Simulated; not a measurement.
# K2SiSb3: a trial structure relaxed, part 3 of 3

Aim: relax a trial structure of K2SiSb3 and see where it ends.

DFT PBE, scalar-relativistic, plane waves, PAW. The steps go on from the part before.

## (4) Relaxation on the finer mesh

The end of the coarse run is made exact in the group found at a tolerance of 0.06 Å and reduced to its primitive cell.

Input file input.yaml:

```yaml
crystal:
  lattice:
    - [5.4289091797, 0.0, 0.0]
    - [-2.7144545898, 4.7015732644, 0.0]
    - [0.0, 0.0, 13.2950532274]
  atoms:
    - { symbol: K, position: [0.0, 0.0, 0.7537969382] }
    - { symbol: K, position: [0.0, 0.0, 0.2462030618] }
    - { symbol: Si, position: [0.0, 0.0, 0.0] }
    - { symbol: Sb, position: [0.3333333333, 0.6666666667, 0.5] }
    - { symbol: Sb, position: [0.6666666667, 0.3333333333, 0.5] }
    - { symbol: Sb, position: [0.0, 0.0, 0.5] }
basis:
  ecutwfc: 420
kpoints:
  mp_grid: { grid: [12, 12, 4] }
hamiltonian:
  xc: pbe
scf:
  occupations: { method: gaussian, width: 0.1 }
output:
  forces: true
  stress: true
  eigenvalues: true
  write_density: true
  write_potential: true
  elf: true
  volumetric_format: npy
relax:
  adjacent_minimum: "off"
  f_tol: 0.01
  max_steps: 80
  cell: { stress_tol: 0.05 }
```

Launch:

```bash
$ dft run input.yaml --threads 1 --pin off --max-ram 2048MiB --backend cpu --events-out ev --progress --plain --runs-dir out
```

Standard output:

```text
Warning: RAYON_NUM_THREADS=1 ignored (pool sized by the plan → 1); use --threads N
Engine: dft, x86_64-unknown-linux-gnu
Pseudopotentials: kind: paw
Pseudopotential: K, paw, valence charge 9, recommended cutoff 420 eV (normal), K.paw
Pseudopotential: Si, paw, valence charge 4, recommended cutoff 420 eV (normal), Si.paw
Pseudopotential: Sb, paw, valence charge 15, recommended cutoff 420 eV (normal), Sb.paw
Functional definition: PBE
  parameter kappa = 0.804
  parameter beta = 0.06672455060314922
  exchange = pbe_x(kappa = kappa, mu = beta*pi^2/3)
  correlation = pbe_c(beta = beta)
Crystal: 6 atoms, lattice volume = 339.348 Å³
Basis set: ecut = 420 eV, 6639 PW (Γ), exchange–correlation on 80×80×180 points (8 copies of the dense FFT grid, shifted against one another)
Bands: 41, of which v1, the nominal top of the filled ones, is band 34 counted from 1 (33 counted from 0)
Symmetry: 24 space group operations
Space group: P6/mmm (ITA 191), of the structure as read, at distance tolerance 7.0e-5 Å
k-points: 57 of 576
Non-local potential: K, projectors of the file, l = 0: 3, l = 1: 2, l = 2: 2
Non-local potential: Si, projectors of the file, l = 0: 2, l = 1: 2, l = 2: 2
Non-local potential: Sb, projectors of the file, l = 0: 2, l = 1: 2, l = 2: 2, l = 3: 2
PAW form: soft (Blöchl's): semilocal exchange-correlation on the pseudo side does not see the compensation charge
PAW one-centre angular grid: K, 110 points (default); XC on 64 Gauss nodes
PAW one-centre angular grid: Si, 110 points (default); XC on 64 Gauss nodes
PAW one-centre angular grid: Sb, 590 points (default); XC on 64 Gauss nodes
Initial density: superposition of atomic densities (neutral atoms: chi_scale 0, normalization atom), corrected by the library's trained network
Initial wavefunctions: pseudopotential atomic-orbital guess
Functional: x = pbe(κ = 0.804, μ = 0.2195149727645171), c = pbe(β = 0.06672455060314922)
SCF iter   1: F=—  HF=-23160.995631 eV  |F-HF|=—  |Δ(HF+E_count)|=         —  Δρ=7.50e-3  dr2=4.02e0  ethr=1.77e-3  ⟨swp⟩=9.1  Hψ=10639  notcnv=0  defer=1
preconditioner: auto → LDOS  [metal: Δε(μ)=0.026 eV  Ē_g=5.878 eV  σ=0.100 eV  W_gap=0.14  n_scr=50 (ndim 8)  ℏωp=9.2 eV  f_vac=0.342  D(μ)=4.85/eV (n_scr^D=24)  β→1.0]
SCF iter   2: F=—  HF=-23161.003141 eV  |F-HF|=—  |Δ(HF+E_count)|=   7.51e-3  Δρ=1.13e-2  dr2=5.60e0  ethr=1.77e-3  ⟨swp⟩=3.0  Hψ=3164  notcnv=0  defer=84
SCF iter   3: F=—  HF=-23160.833732 eV  |F-HF|=—  |Δ(HF+E_count)|=   1.69e-1  Δρ=3.45e-3  dr2=4.26e-1  ethr=1.77e-3  ⟨swp⟩=1.3  Hψ=2730  notcnv=0  defer=67
SCF iter   4: F=—  HF=-23160.817782 eV  |F-HF|=—  |Δ(HF+E_count)|=   1.60e-2  Δρ=8.03e-4  dr2=9.68e-3  ethr=6.36e-4  ⟨swp⟩=1.4  Hψ=2368  notcnv=0  defer=66
SCF iter   5: F=—  HF=-23160.818155 eV  |F-HF|=—  |Δ(HF+E_count)|=   3.74e-4  Δρ=5.95e-4  dr2=1.56e-2  ethr=1.44e-5  ⟨swp⟩=1.8  Hψ=2509  notcnv=0  defer=66
SCF iter   6: F=—  HF=-23160.817793 eV  |F-HF|=—  |Δ(HF+E_count)|=   3.63e-4  Δρ=1.10e-4  dr2=1.05e-4  ethr=1.44e-5  ⟨swp⟩=1.0  Hψ=2263  notcnv=0  defer=66
SCF iter   7: F=—  HF=-23160.817817 eV  |F-HF|=—  |Δ(HF+E_count)|=   2.45e-5  Δρ=5.48e-5  dr2=3.52e-5  ethr=1.57e-7  ⟨swp⟩=2.1  Hψ=2872  notcnv=0  defer=66
SCF iter   8: F=—  HF=-23160.817894 eV  |F-HF|=—  |Δ(HF+E_count)|=   7.70e-5  Δρ=3.80e-5  dr2=6.63e-5  ethr=5.25e-8  ⟨swp⟩=2.0  Hψ=2743  notcnv=0  defer=67
SCF iter   9: F=—  HF=-23160.817894 eV  |F-HF|=—  |Δ(HF+E_count)|=   2.37e-7  Δρ=2.62e-5  dr2=2.24e-5  ethr=5.25e-8  ⟨swp⟩=1.6  Hψ=2336  notcnv=0  defer=67
SCF iter  10: F=—  HF=-23160.817894 eV  |F-HF|=—  |Δ(HF+E_count)|=   7.53e-8  Δρ=9.63e-6  dr2=2.72e-6  ethr=3.35e-8  ⟨swp⟩=1.0  Hψ=2264  notcnv=0  defer=67
SCF iter  11: F=—  HF=-23160.817894 eV  |F-HF|=—  |Δ(HF+E_count)|=   6.76e-8  Δρ=2.73e-6  dr2=1.36e-7  ethr=4.06e-9  ⟨swp⟩=1.1  Hψ=2266  notcnv=0  defer=67
SCF iter  12: F=-23160.817894 eV  HF=-23160.817894 eV  |F-HF|=4.72e-9  |Δ(HF+E_count)|=   6.33e-9  Δρ=7.99e-7  dr2=5.39e-9  ethr=1.49e-10  ⟨swp⟩=17.3  Hψ=15657  notcnv=0
SCF 1 converged in 12 iterations: F = -23160.817894 eV  dr2 = 5.39e-9
relax step   1: F+E_penalty+E_count = -23160.81789421 eV  Δ(F+E_penalty+E_count) = +0.000e0 eV  max|allowed force component| = 4.670e-3 eV/Å  Δτ_max = 0.0000 Å  P = +0.215 GPa  Ω = 339.348 Å³  (12 SCF iters, dr2 threshold 1.00e-7 eV, accepted)
Crystal: 6 atoms, lattice volume = 343.534 Å³
Basis set: ecut = 420 eV, 6687 PW (Γ), exchange–correlation on 80×80×180 points (8 copies of the dense FFT grid, shifted against one another)
Initial density: handed on by an earlier stage of this run
Initial wavefunctions: those handed on with the density
iter 1 solved again at ethr=3.40e-4 eV; its pass at ethr=3.10e-3 eV (dr2=2.27e-1 eV) is discarded
SCF iter   1: F=—  HF=-23160.826074 eV  |F-HF|=—  |Δ(HF+E_count)|=         —  Δρ=1.87e-3  dr2=2.28e-1  ethr=3.40e-4  ⟨swp⟩=1.1  Hψ=11382  notcnv=0
preconditioner: auto → LDOS  [metal: Δε(μ)=0.009 eV  Ē_g=5.775 eV  σ=0.100 eV  W_gap=0.05  n_scr=50 (ndim 8)  ℏωp=9.0 eV  f_vac=0.337  D(μ)=11.15/eV (n_scr^D=82)  β→1.0]
SCF iter   2: F=—  HF=-23160.820527 eV  |F-HF|=—  |Δ(HF+E_count)|=   5.55e-3  Δρ=1.85e-4  dr2=2.55e-4  ethr=3.40e-4  ⟨swp⟩=1.0  Hψ=2337  notcnv=0
SCF iter   3: F=—  HF=-23160.820535 eV  |F-HF|=—  |Δ(HF+E_count)|=   7.49e-6  Δρ=1.52e-4  dr2=1.45e-4  ethr=3.81e-7  ⟨swp⟩=2.0  Hψ=4262  notcnv=0
SCF iter   4: F=—  HF=-23160.820583 eV  |F-HF|=—  |Δ(HF+E_count)|=   4.86e-5  Δρ=3.74e-5  dr2=1.58e-5  ethr=2.16e-7  ⟨swp⟩=2.0  Hψ=2944  notcnv=0
SCF iter   5: F=—  HF=-23160.820583 eV  |F-HF|=—  |Δ(HF+E_count)|=   6.66e-7  Δρ=1.21e-5  dr2=1.10e-6  ethr=2.35e-8  ⟨swp⟩=2.0  Hψ=3284  notcnv=0
SCF iter   6: F=-23160.820583 eV  HF=-23160.820583 eV  |F-HF|=5.19e-9  |Δ(HF+E_count)|=   1.62e-7  Δρ=3.95e-6  dr2=1.16e-7  ethr=2.85e-10  ⟨swp⟩=13.9  Hψ=17361  notcnv=0
SCF 2 converged in 6 iterations: F = -23160.820583 eV  dr2 = 1.16e-7
relax step   2: F+E_penalty+E_count = -23160.82058260 eV  Δ(F+E_penalty+E_count) = -2.688e-3 eV  max|allowed force component| = 7.306e-3 eV/Å  Δτ_max = 0.0005 Å  P = -0.003 GPa  Ω = 343.534 Å³  energy of the carried Pulay correction = -2.528e-4 eV  (6 SCF iters, dr2 threshold 1.91e-7 eV, accepted)
Crystal: 6 atoms, lattice volume = 343.375 Å³
iter 1 solved again at ethr=1.92e-8 eV; its pass at ethr=3.10e-3 eV (dr2=1.28e-5 eV) is discarded
SCF iter   1: F=—  HF=-23160.820774 eV  |F-HF|=—  |Δ(HF+E_count)|=         —  Δρ=3.23e-5  dr2=5.76e-6  ethr=1.92e-8  ⟨swp⟩=3.0  Hψ=11833  notcnv=0
preconditioner: auto → LDOS  [metal: Δε(μ)=0.008 eV  Ē_g=5.765 eV  σ=0.100 eV  W_gap=0.05  n_scr=50 (ndim 8)  ℏωp=9.0 eV  f_vac=0.337  D(μ)=10.32/eV (n_scr^D=68)  β→1.0]
SCF iter   2: F=—  HF=-23160.820769 eV  |F-HF|=—  |Δ(HF+E_count)|=   4.64e-6  Δρ=2.01e-5  dr2=2.29e-6  ethr=8.60e-9  ⟨swp⟩=2.0  Hψ=4259  notcnv=0
SCF iter   3: F=—  HF=-23160.820769 eV  |F-HF|=—  |Δ(HF+E_count)|=   3.29e-7  Δρ=1.04e-5  dr2=6.40e-7  ethr=3.42e-9  ⟨swp⟩=2.0  Hψ=3267  notcnv=0
SCF iter   4: F=—  HF=-23160.820769 eV  |F-HF|=—  |Δ(HF+E_count)|=   4.14e-8  Δρ=5.79e-6  dr2=3.04e-7  ethr=9.55e-10  ⟨swp⟩=2.0  Hψ=3039  notcnv=0
SCF iter   5: F=—  HF=-23160.820769 eV  |F-HF|=—  |Δ(HF+E_count)|=   1.90e-8  Δρ=3.15e-6  dr2=7.43e-8  ethr=4.54e-10  ⟨swp⟩=2.0  Hψ=2759  notcnv=0
SCF iter   6: F=-23160.820769 eV  HF=-23160.820769 eV  |F-HF|=7.06e-10  |Δ(HF+E_count)|=   1.32e-9  Δρ=8.66e-7  dr2=4.43e-9  ethr=2.01e-11  ⟨swp⟩=6.8  Hψ=14107  notcnv=0
SCF 3 converged in 6 iterations: F = -23160.820769 eV  dr2 = 4.43e-9
relax step   3: F+E_penalty+E_count = -23160.82076891 eV  Δ(F+E_penalty+E_count) = -1.863e-4 eV  max|allowed force component| = 3.882e-3 eV/Å  Δτ_max = 0.0012 Å  P = +0.012 GPa  Ω = 343.375 Å³  energy of the carried Pulay correction = -2.439e-4 eV  (6 SCF iters, dr2 threshold 1.35e-8 eV, accepted)
Initial wavefunctions: pseudopotential atomic-orbital guess (no wavefunctions were taken with the density)
iter 1 solved again at ethr=3.65e-7 eV; its pass at ethr=3.10e-3 eV (dr2=2.45e-4 eV) is discarded
SCF iter   1: F=—  HF=-23160.820926 eV  |F-HF|=—  |Δ(HF+E_count)|=         —  Δρ=6.52e-6  dr2=2.58e-8  ethr=3.65e-7  ⟨swp⟩=3.2  Hψ=16206  notcnv=0
eigensolver tolerance schedule: the retry pair's looser diagonalisation over-reported the residual by 9481.54 of it (diagonalisation noise at an unbounded share of the residual, at the tolerance the schedule requests for it); recorded, not acted on — ethr = c·dr2/N_el stays at c = 1.0e-1
preconditioner: auto → LDOS  [metal: Δε(μ)=0.009 eV  Ē_g=5.765 eV  σ=0.100 eV  W_gap=0.05  n_scr=50 (ndim 8)  ℏωp=9.0 eV  f_vac=0.337  D(μ)=10.32/eV (n_scr^D=68)  β→1.0]
SCF iter   2: F=—  HF=-23160.821004 eV  |F-HF|=—  |Δ(HF+E_count)|=   7.83e-5  Δρ=1.64e-6  dr2=1.10e-8  ethr=3.85e-11  ⟨swp⟩=4.3  Hψ=6135  notcnv=0
SCF iter   3: F=—  HF=-23160.821004 eV  |F-HF|=—  |Δ(HF+E_count)|=   4.51e-9  Δρ=5.47e-7  dr2=1.82e-9  ethr=1.65e-11  ⟨swp⟩=2.8  Hψ=4459  notcnv=0
SCF iter   4: F=—  HF=-23160.821004 eV  |F-HF|=—  |Δ(HF+E_count)|=   4.46e-9  Δρ=3.02e-7  dr2=1.28e-9  ethr=2.72e-12  ⟨swp⟩=2.2  Hψ=3131  notcnv=0
SCF iter   5: F=—  HF=-23160.821004 eV  |F-HF|=—  |Δ(HF+E_count)|=  5.09e-11  Δρ=1.54e-7  dr2=1.99e-10  ethr=1.91e-12  ⟨swp⟩=1.9  Hψ=2413  notcnv=0
SCF iter   6: F=-23160.821004 eV  HF=-23160.821004 eV  |F-HF|=7.28e-12  |Δ(HF+E_count)|=  6.55e-11  Δρ=5.26e-8  dr2=1.63e-11  ethr=1.00e-12  ⟨swp⟩=9.8  Hψ=11662  notcnv=0
SCF 4 converged in 6 iterations: F = -23160.821004 eV  dr2 = 1.63e-11
relax step   4: F+E_penalty+E_count = -23160.82100413 eV  Δ(F+E_penalty+E_count) = -2.352e-4 eV  max|allowed force component| = 3.870e-3 eV/Å  Δτ_max = 0.0000 Å  P = +0.012 GPa  Ω = 343.375 Å³  stress off target by 4.63e-2 GPa  SCF on the basis re-selected at this cell (its energy is not comparable with the rows above)  (6 SCF iters)
basis re-selected at this cell: Δ(F+E_penalty+E_count) = -2.352e-4 eV, ΔP = -0.000 GPa vs the last step (what re-selecting the basis moved, of the pressure what is left beyond the Pulay correction that the steps carried, after the strain that the cell walked since its last selection, with what the two solves' SCF thresholds leave and, on support functions, any second-order correction that the steps lacked; it is no measure of the basis error at this ecutwfc). This SCF's stress stands 4.63e-2 GPa from its target on what of the cell is left free (relax.cell.stress_tol is 5.00e-2 GPa) and its largest allowed force component is 3.87e-3 eV/Å (relax.f_tol is 1.00e-2 eV/Å): within both
SCF converged after 6 iterations
Free energy (F): -23160.821004 eV
Harris-Foulkes:  -23160.821004 eV  (|F-HF|=7.28e-12)
Internal energy: -23160.769424 eV  (E = F + TS)
E sigma→0 (E₀):  -23160.795214 eV
Entropy (-TS):   -0.051580 eV (-8.597 meV/atom)
Fermi energy:    2.474547 eV
--- Per-component energies (eV) ---
  E_band       = -1097.239094
  E_kinetic    = 1160.818089
  E_local      = -14990.567706  (includes V_loc(G=0)·N_el)
  E_nonlocal   = 1136.924641
  E_hartree    = 6896.376236
  E_xc         = -735.069315
  E_vxc        = -657.198944  (∫ρ·V_xc dr)
  E_paw        = -15800.001607  (= ΣΔE_a)
  E_vpaw       = -1539.967427  (= ΣTr[D̂ρ^β])
  E_aug_tail   = -0.000003  (compensation charges beyond the density's cutoff)
  E_ewald      = -829.249759
  E_smearing   = -0.051580  (= −TS)
  E_closure    = -0.000000  (closes the sum)
  Σ components = -23160.821004   (vs F -23160.821004, Δ=0.00e0)
--- Forces (eV/Å), atoms counted from 1 ---
  atom   1  K     -0.00000000    -0.00000000    -0.00387017
  atom   2  K      0.00000000     0.00000000     0.00387017
  atom   3  Si     0.00000000     0.00000000     0.00000000
  atom   4  Sb     0.00000000     0.00000000    -0.00000000
  atom   5  Sb     0.00000000    -0.00000000     0.00000000
  atom   6  Sb     0.00000000     0.00000000     0.00000000
  max |Σ_I F_I| component: 2.17e-19 eV/Å
--- Stress (GPa, compression-positive) ---
       -0.005862       0.000000      -0.000000
        0.000000      -0.005862       0.000000
       -0.000000       0.000000       0.046292
  P = ⅓ Tr σ = 0.0115 GPa (0.115 kbar)
--- Band table (eV; the first three rows and the last of 57) ---
  k-point 0: bands = ["-28.8784", "-28.8782", "-26.6436", "-26.6436", "-26.5859", "-26.5859", "-26.5505", "-26.5505", "-26.5302", "-26.5180", "-26.5180", "-26.4975", "-26.4975", "-26.4519", "-26.4381", "-26.4381", "-26.4083", "-12.4045", "-12.4045", "-12.4043", "-12.4043", "-12.3134", "-12.3023", "-9.3101", "-4.3971", "-4.3373", "-3.8247", "-1.0531", "-0.6337", "-0.6337", "-0.5898", "-0.5898", "2.0654", "3.1365", "3.2141", "3.2141", "3.2337", "3.4784", "4.7512", "5.8252", "6.9049"]
  k-point 1: bands = ["-28.8784", "-28.8782", "-26.6436", "-26.6436", "-26.5859", "-26.5859", "-26.5505", "-26.5505", "-26.5302", "-26.5180", "-26.5180", "-26.4975", "-26.4975", "-26.4519", "-26.4381", "-26.4381", "-26.4083", "-12.4045", "-12.4045", "-12.4043", "-12.4043", "-12.3122", "-12.3035", "-9.3101", "-4.3961", "-4.3373", "-3.8270", "-1.0466", "-0.6337", "-0.6337", "-0.5898", "-0.5898", "2.0001", "3.1325", "3.2138", "3.2138", "3.4378", "3.4784", "4.4507", "6.1373", "6.8740"]
  k-point 2: bands = ["-28.8784", "-28.8782", "-26.6436", "-26.6436", "-26.5859", "-26.5859", "-26.5505", "-26.5505", "-26.5302", "-26.5180", "-26.5180", "-26.4975", "-26.4975", "-26.4519", "-26.4381", "-26.4381", "-26.4083", "-12.4045", "-12.4045", "-12.4044", "-12.4044", "-12.3106", "-12.3051", "-9.3101", "-4.3950", "-4.3373", "-3.8294", "-1.0401", "-0.6337", "-0.6337", "-0.5898", "-0.5898", "1.9437", "3.1287", "3.2135", "3.2135", "3.4784", "3.8212", "4.0059", "6.6919", "6.8349"]
  k-point 56: bands = ["-28.8781", "-28.8779", "-26.6730", "-26.6578", "-26.6578", "-26.5513", "-26.5254", "-26.5254", "-26.5212", "-26.5087", "-26.5087", "-26.4864", "-26.4695", "-26.4695", "-26.4412", "-26.4412", "-26.4174", "-12.4108", "-12.4108", "-12.4105", "-12.4105", "-12.3062", "-12.3035", "-7.1198", "-7.0722", "-7.0722", "-3.6942", "0.5460", "0.5460", "0.5563", "0.9128", "1.1350", "1.1350", "2.4331", "2.4331", "2.4375", "5.2363", "5.2363", "6.1001", "6.1001", "6.1708"]
--- Relaxed structure (3 steps of the walk, 3 accepted, 1 SCFs on fresh bases) ---
  F+E_penalty+E_count = -23160.82100413 eV   max|allowed force component| = 3.870e-3 eV/Å   (the final SCF, on the basis selected at the relaxed cell)
  cell:  # Å, volume = 343.3749 Å³
    - [5.456297793972676, -2.9013296660179068e-11, -3.619640353513239e-30]
    - [-2.7281488969612124, 4.725292500207836, 5.896155640998817e-19]
    - [1.5295747393181291e-33, 1.667307913224396e-18, 13.318086900817809]
  atoms:
    - { symbol: K, position: [-3.3574394364177355e-21, -6.7148788728973896e-21, 0.7536686069775449] }
    - { symbol: K, position: [3.3574394364177475e-21, 6.7148788728973294e-21, 0.2463313930224553] }
    - { symbol: Si, position: [-2.4588719522413892e-37, -2.3001977039095203e-37, 2.7183097200169e-21] }
    - { symbol: Sb, position: [0.33333333333333326, 0.6666666666666665, 0.5] }
    - { symbol: Sb, position: [0.6666666666666667, 0.33333333333333326, 0.5] }
    - { symbol: Sb, position: [0.0, -2.407412430484045e-35, 0.5] }
```

It took 96 s on 1 thread of Intel Xeon 6975P-C (Granite Rapids), shared host; peak memory 0.99 GiB.

Relaxation path:

```csv
step,energy from step 1 (eV/cell),largest force component (eV/Å),pressure (GPa),volume (Å³)
1,0.0000,0.0047,0.21,339.35
2,-0.0027,0.0073,0.00,343.53
3,-0.0029,0.0039,0.01,343.37
4,-0.0031,0.0039,0.01,343.37
```

Step 1 is the start. Step 4 repeats the geometry before it on a plane-wave basis chosen anew for that cell, so its energy need not be comparable with the rows above.

|  | before | after | change |
| --- | --- | --- | --- |
| a (Å) | 5.429 | 5.456 | +0.5 % |
| b (Å) | 5.429 | 5.456 | +0.5 % |
| c (Å) | 13.295 | 13.318 | +0.2 % |
| volume (Å³/atom) | 56.56 | 57.23 | +1.2 % |
| shortest distance (Å) | 3.134 | 3.150 | +0.5 % |
| space group (0.01 Å) | P6/mmm | P6/mmm | same |

The run keeps the 24 symmetry operations of the start, so it could not have lowered the symmetry.

Density in a lattice plane of the grid's cell (edges 5.46 and 13.32 Å, at 0.000 of the third edge), which holds K and Si and Sb.

Ten even steps from '0' (0.00 e/Å³) to '9' (21.77 e/Å³):
```
0000000000
0000000000
0000000000
1000000000
1100000001
0000000000
0000000000
0000000000
1000000000
9200000002
1000000000
0000000000
0000000000
0000000000
1100000001
1000000000
0000000000
0000000000
0000000000
0000000000
```
Columns run along the first of these edges and rows up along the second, over one cell in 10 and 20 even steps from the bottom left corner. Atoms in the plane (fractional): K at (1.00, 0.75), K at (0.00, 0.25), Si at (1.00, 0.00), Sb at (0.00, 0.50).

ELF in the same plane.

Ten even steps from ' ' (0.00) to '@' (0.91):
```
@@@@%%++..  ..++%%@@
@@@@%%++..  ..++%%@@
..                  
@@@@--          --@@
**@@##          ##@@
@@%%::          ::%%
..        ..        
####==....::....==##
::--++::------::++--
  ..==----==----==..
::--++::------::++--
####==....::....==##
..        ..        
@@%%::          ::%%
**@@##          ##@@
@@@@--          --@@
..                  
@@@@%%++..  ..++%%@@
@@@@%%++..  ..++%%@@
%%**%%==..  ..==%%**
```
Columns run along the first of these edges and rows up along the second, over one cell in 10 and 20 even steps from the bottom left corner. Atoms in the plane (fractional): K at (1.00, 0.75), K at (0.00, 0.25), Si at (1.00, 0.00), Sb at (0.00, 0.50).

Both are smooth fields of the valence electrons: close to the nuclei they are not physical.

Maxima of ELF outside the ion cores: 0.97 in the shell around Si, 1.0 Å from Si; 0.77 beside Sb, off the lines to its neighbours, 1.5 Å from Sb.

## (5) A run with other settings

Input file input.yaml:

```yaml
crystal:
  lattice:
    - [5.456297794, 0.0, 0.0]
    - [-2.728148897, 4.7252925002, 0.0]
    - [0.0, 0.0, 13.3180869008]
  atoms:
    - { symbol: K, position: [0.0, 0.0, 0.753668607] }
    - { symbol: K, position: [0.0, 0.0, 0.246331393] }
    - { symbol: Si, position: [0.0, 0.0, 0.0] }
    - { symbol: Sb, position: [0.3333333333, 0.6666666667, 0.5] }
    - { symbol: Sb, position: [0.6666666667, 0.3333333333, 0.5] }
    - { symbol: Sb, position: [0.0, 0.0, 0.5] }
basis:
  ecutwfc: 420
kpoints:
  mp_grid: { grid: [12, 12, 4] }
hamiltonian:
  xc: pbe
scf:
  occupations: { method: gaussian, width: 5.0 }
  max_iter: 80
output:
  forces: true
  eigenvalues: true
  stress: true
```

Launch:

```bash
$ dft run input.yaml --threads 1 --pin off --max-ram 2048MiB --backend cpu --events-out ev --progress --plain --runs-dir out
```

Standard output, shortened:

```text
Warning: RAYON_NUM_THREADS=1 ignored (pool sized by the plan → 1); use --threads N
band count auto-derived: 131 (N_el = 67.0; filled up to band 34; 41 by the electrons, moments and atoms)
[...]
Pseudopotentials: kind: paw
Pseudopotential: K, paw, valence charge 9, recommended cutoff 420 eV (normal), K.paw
Pseudopotential: Si, paw, valence charge 4, recommended cutoff 420 eV (normal), Si.paw
[...]
  atom   3  Si    -0.00000000    -0.00000000     0.00000000
  atom   4  Sb    -0.00000000    -0.00000000     0.00000000
  atom   5  Sb     0.00000000     0.00000000     0.00000000
  atom   6  Sb     0.00000000    -0.00000000     0.00000000
[...]
--- Stress (GPa, compression-positive) ---
        6.007133       0.000000      -0.000000
        0.000000       6.007133      -0.000000
       -0.000000      -0.000000       3.461800
  P = ⅓ Tr σ = 5.1587 GPa (51.587 kbar)
--- Band table (eV; the first three rows and the last of 57) ---
[...]
```

Run time: 58 s. Hardware: 1 thread of Intel Xeon 6975P-C (Granite Rapids), shared host; peak memory 1.8 GiB.

## (6) Checking the result

This run ends as converged. Convergence says nothing about whether the input makes sense.

The suspect setting: scf.occupations.width is 5.0. The width is far wider than usual, so occupations near the Fermi level are blurred and the entropy term grows.

The way back: set scf.occupations.width to 0.1.

| run | ending | energy change | pressure (GPa) | gap (eV) | force (eV/Å) | cycles | time |
| --- | --- | --- | --- | --- | --- | --- | --- |
| step 4 | converged | 0 | 0.0 | 0.00 | 0.00 | - | 96 s |
| altered | converged | -541.9 meV/atom (σ→0) | 5.2 | 0.00 | 0.26 | 8 | 58 s |

Changing the smearing moves the energy by -541.9 meV/atom (σ→0 values), and the pressure goes from 0.0 to 5.2 GPa and the largest force goes from 0.00 to 0.26 eV/Å.

## (7) What came out

This closing draws on all 3 parts. Changes of volume or cell count from the first structure of part 1.

```
                              quantity                                                                        value
symmetry at the end (tolerance 0.05 Å)                                                 space group P6/mmm (No. 191)
                     conventional cell  a = 5.456 Å, b = 5.456 Å, c = 13.318 Å, α = 90.00°, β = 90.00°, γ = 120.00°
                                volume                                                                57.23 Å³/atom
              energy over the elements                                                                +0.67 eV/atom
                       gap on the mesh                                                                 none (metal)
```

In words: The space group P6/mmm (No. 191) is kept, and the volume per atom grows by 84.9 % from the first guess. The formation energy is positive, so the separate elements lie lower. No finished test with a distortion of lower symmetry is shown, so the end may be a saddle point. The runs treat Sb without spin-orbit coupling.
